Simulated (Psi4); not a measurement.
**PBE/6-31G(d) (spherical functions) run of CH6AlNO (SMILES [CH3][Al]([NH2])[OH])**

Aim: the energy change on altering one bond length of CH6AlNO at PBE/6-31G* (spherical functions), from 2 runs. 

The calculation is run with Psi4 1.11.

14 further runs of the same task are left out: 13 that didn't finish, 1 set aside as unsound or not needed.

**1. The system as given**

CH6AlNO has 10 atoms, charge 0, and is taken as a singlet. As SMILES, `[CH3][Al]([NH2])[OH]`. The shape is that of a PBE0-D4/def2-TZVP optimisation. This is one conformer, not always the lowest.

Bond lengths: C1–Al2 1.941 Å, Al2–N3 1.771 Å, Al2–O4 1.701 Å, C1–H5 1.094 Å, C1–H6 1.094 Å, C1–H7 1.093 Å, N3–H8 1.007 Å, N3–H9 1.006 Å, O4–H10 0.955 Å. Some angles: C1–Al2–N3 121.8°, C1–Al2–O4 118.1°, N3–Al2–O4 120.1°, Al2–C1–H5 111.0°, Al2–C1–H6 110.9°, Al2–C1–H7 112.4°, Al2–N3–H8 123.8°, Al2–N3–H9 126.3°, Al2–O4–H10 124.7°, H5–C1–H6 106.7°.

**2. Energy and gradient at PBE/6-31G(d) (spherical functions)**

Input file ch6alno.xyz:

```xyz
10
CH6AlNO
C     -1.256300     1.059400    -0.079900
Al     0.360100    -0.011800    -0.153900
N      0.497500    -1.553400     0.706800
O      1.665800     0.571500    -1.074400
H     -1.627800     1.276900    -1.085300
H     -1.064700     2.023600     0.399900
H     -2.058000     0.565600     0.474700
H     -0.239800    -1.950800     1.265800
H      1.301300    -2.159000     0.719500
H      2.504900     0.126700    -1.170100
```

Input file run.py:

```python
import psi4

psi4.set_memory(2200000000)
psi4.set_num_threads(1)
psi4.core.set_output_file('output.dat', False)

with open('ch6alno.xyz') as f:
    atoms = ''.join(f.readlines()[2:])
molecule = psi4.geometry('0 1\n' + atoms + 'symmetry c1')

psi4.set_options({
    'puream': True,
    'e_convergence': 1e-09,
    'd_convergence': 1e-08,
    'scf_type': 'pk',
    'dft_radial_points': 99,
    'dft_spherical_points': 590,
})

E, wfn = psi4.gradient("pbe/6-31G*", return_wfn=True)
psi4.oeprop(wfn, "WIBERG_LOWDIN_INDICES", "DIPOLE", "MAYER_INDICES", title="PBE")
print('gradient / Eh bohr^-1')
print(E.np.round(6))
print(f'energy = {wfn.energy():.10f} Eh')
```

Run with:

```sh
$ python run.py
```

output.dat:

```text
[...]
  Running in c1 symmetry.
[...]
  Nuclear repulsion =  157.806078875420610
[...]
  Multiplicity = 1
[...]
  Nalpha       = 20
  Nbeta        = 20
[...]
    Number of basis functions: 72
[...]
   @RKS iter   1:  -412.99897869404310    4.17480e-02   1.89950e-02 DIIS/ADIIS
[...]
   @RKS iter  12:  -413.83450889566046   -2.38742e-12   4.22364e-09 DIIS
[...]
    Orbital Energies [Eh]
    ---------------------
    Doubly Occupied:
       1A    -55.345334     2A    -18.730102     3A    -13.954654
       4A     -9.851217     5A     -3.897013     6A     -2.503761
       7A     -2.498652     8A     -2.496419     9A     -0.865008
      10A     -0.738336    11A     -0.599181    12A     -0.430228
      13A     -0.418494    14A     -0.358872    15A     -0.335850
      16A     -0.333458    17A     -0.258397    18A     -0.248455
      19A     -0.247839    20A     -0.198900
[...]
  @RKS Final Energy:  -413.83450889566046
   => Energetics <=
    Nuclear Repulsion Energy =            157.8060788754206101
    One-Electron Energy =                -885.0374616069111653
    Two-Electron Energy =                 354.9982676234346854
    DFT Exchange-Correlation Energy =     -41.6013937876045432
    Empirical Dispersion Energy =           0.0000000000000000
    VV10 Nonlocal Energy =                  0.0000000000000000
    Total Energy =                       -413.8345088956604627
[...]
  -Total Gradient:
     Atom            X                  Y                   Z
    ------   -----------------  -----------------  -----------------
       1       -0.001077792124     0.000310509404     0.000240462100
       2        0.006949414284    -0.001051661406    -0.002464326692
       3       -0.000157830102     0.000252648777    -0.000050548954
       4        0.002367892442    -0.014475110971     0.007706320198
       5        0.002468823781    -0.001170332188     0.006128018940
       6       -0.001126631287    -0.005884604058    -0.003077380838
       7        0.005231740362     0.002907449362    -0.003392041509
       8        0.008367857856     0.004190612738    -0.006144305934
       9       -0.008999604514     0.006840524508    -0.000168583696
      10       -0.014025770390     0.008080855752     0.001222952178
[...]
 Multipole Moments:
 ------------------------------------------------------------------------------------
     Multipole            Electronic (a.u.)      Nuclear  (a.u.)        Total (a.u.)
 ------------------------------------------------------------------------------------
 L = 1.  Multiply by 2.5417464519 to convert [e a0] to [Debye]
 Dipole X            :          3.3119654           -3.1322418            0.1797236
 Dipole Y            :         -0.6231738           -0.0705135           -0.6936873
 Dipole Z            :         -1.0990463            1.4406581            0.3416119
 Magnitude           :                                                    0.7938522
[...]
```

On the terminal:

```text
gradient / Eh bohr^-1
[[-1.0780e-03  3.1100e-04  2.4000e-04]
 [ 6.9490e-03 -1.0520e-03 -2.4640e-03]
 [-1.5800e-04  2.5300e-04 -5.1000e-05]
 [ 2.3680e-03 -1.4475e-02  7.7060e-03]
 [ 2.4690e-03 -1.1700e-03  6.1280e-03]
 [-1.1270e-03 -5.8850e-03 -3.0770e-03]
 [ 5.2320e-03  2.9070e-03 -3.3920e-03]
 [ 8.3680e-03  4.1910e-03 -6.1440e-03]
 [-9.0000e-03  6.8410e-03 -1.6900e-04]
 [-1.4026e-02  8.0810e-03  1.2230e-03]]
energy = -413.8345088957 Eh
```

Wall time 29 s (1 thread of Intel Xeon Platinum 8259CL at 2.50GHz (Skylake/Cascade Lake), shared host); peak memory 1.2 GiB.

**3. The distorted shape**

Input file input.dat:

```
memory 2200 mb

molecule geom {
  0 1
  C
  Al 1 r2
  N 2 r3 1 a3
  O 2 r4 3 a4 1 d4
  H 1 r5 2 a5 4 d5
  H 1 r6 2 a6 4 d6
  H 1 r7 6 a7 5 d7
  H 3 r8 2 a8 4 d8
  H 3 r9 8 a9 2 d9
  H 4 r10 2 a10 3 d10

  r2 = 1.94054
  r3 = 1.770936
  a3 = 121.77729
  r4 = 1.700709
  a4 = 120.13547
  d4 = 179.84048
  r5 = 1.9686
  a5 = 110.95665
  d5 = 54.93088
  r6 = 1.093892
  a6 = 110.94021
  d6 = -63.5001
  r7 = 1.092768
  a7 = 107.70998
  d7 = -115.62814
  r8 = 1.006985
  a8 = 123.81596
  d8 = -179.92181
  r9 = 1.006483
  a9 = 109.89386
  d9 = 179.91628
  r10 = 0.954513
  a10 = 124.70489
  d10 = -0.36498
  units angstrom
  symmetry c1
  no_reorient
  no_com
}

set {
  puream               true
  e_convergence        1e-09
  d_convergence        1e-08
  scf_type             pk
  dft_radial_points    99
  dft_spherical_points 590
}

energy_value, wavefunction = gradient('pbe/6-31G*', return_wfn=True)
oeprop(wavefunction, 'LOWDIN_CHARGES', 'MULLIKEN_CHARGES', 'DIPOLE', title='PBE')
print_variables()
```

Run with:

```sh
$ psi4 input.dat output.dat -n 1
```

output.dat (excerpt; [...] marks lines left out):

```text
[...]
  Running in c1 symmetry.
[...]
  Nuclear repulsion =  155.451649716612167
[...]
  Multiplicity = 1
[...]
  Nalpha       = 20
  Nbeta        = 20
[...]
    Number of basis functions: 72
[...]
   @RKS iter   1:  -412.70522566255090    1.46505e-01   1.97391e-02 ADIIS/DIIS
[...]
   @RKS iter  14:  -413.71665054933061   -3.97904e-13   1.15404e-09 DIIS
[...]
  @RKS Final Energy:  -413.71665054933061
   => Energetics <=
    Nuclear Repulsion Energy =            155.4516497166121667
    One-Electron Energy =                -880.0759290204351828
    Two-Electron Energy =                 352.3450435958003482
    DFT Exchange-Correlation Energy =     -41.4374148413080192
    Empirical Dispersion Energy =           0.0000000000000000
    VV10 Nonlocal Energy =                  0.0000000000000000
    Total Energy =                       -413.7166505493306090
[...]
  -Total Gradient:
     Atom            X                  Y                   Z
    ------   -----------------  -----------------  -----------------
       1       -0.033153920926    -0.023491579007     0.009559559467
       2       -0.008785298064    -0.003866400030     0.005694718986
       3       -0.000024082561     0.000951447825     0.002206151826
       4        0.000682547826    -0.012374443228     0.009772889517
       5        0.053458285375     0.038014013808    -0.024074291140
       6       -0.002928276648    -0.010412084404     0.009646924033
       7       -0.010094705656     0.001507483299     0.009925881564
       8       -0.000230819236     0.010346853249     0.004520537487
       9        0.000628142720     0.000388144709    -0.011154501500
      10        0.000436333525    -0.001067239926    -0.016091988427
[...]
 Multipole Moments:
[...]
  Mulliken Charges: (a.u.)
   Center  Symbol    Alpha    Beta     Spin     Total
       1     C     3.27460  3.27460  0.00000 -0.54921
       2    AL     6.14026  6.14026  0.00000  0.71949
       3     N     3.93389  3.93389  0.00000 -0.86777
       4     O     4.35850  4.35850  0.00000 -0.71700
       5     H     0.50542  0.50542  0.00000 -0.01083
       6     H     0.40614  0.40614  0.00000  0.18773
       7     H     0.41090  0.41090  0.00000  0.17819
       8     H     0.33696  0.33696  0.00000  0.32607
       9     H     0.33710  0.33710  0.00000  0.32579
      10     H     0.29623  0.29623  0.00000  0.40753
[...]
```

It took 31 s on 1 thread of Intel Xeon Platinum 8259CL at 2.50GHz (Skylake/Cascade Lake), shared host; peak memory 1.2 GiB.

**4. Outcome**

Level: PBE/6-31G* (spherical functions).

| quantity | value |
| --- | --- |
| first shape: total energy | -413.83451 Eh |
| first shape: dipole moment | 2.02 D |
| first shape: HOMO energy | -5.41 eV |
| first shape: LUMO energy | -0.22 eV |
| first shape: HOMO–LUMO gap | 5.19 eV |
| first shape: largest force on an atom | 0.852 eV/Å |
| distorted shape: total energy | -413.71665 Eh |
| distorted shape: dipole moment | 2.77 D |
| distorted shape: HOMO energy | -5.56 eV |
| distorted shape: LUMO energy | -2.42 eV |
| distorted shape: HOMO–LUMO gap | 3.14 eV |
| distorted shape: largest force on an atom | 3.593 eV/Å |
| energy change with the C1–H5 bond stretched from 1.094 to 1.969 Å | 3.207 eV |

In words: With the C1–H5 bond stretched from 1.094 to 1.969 Å the energy rises by 3.21 eV (74 kcal/mol). The first shape isn't relaxed at this level, so the change isn't measured from a minimum. The largest force (first shape) is 0.85 eV/Å: the shape isn't a stationary point for this species at this level. Mulliken charges (distorted shape) run from -0.87 on N3 to +0.72 on Al2.
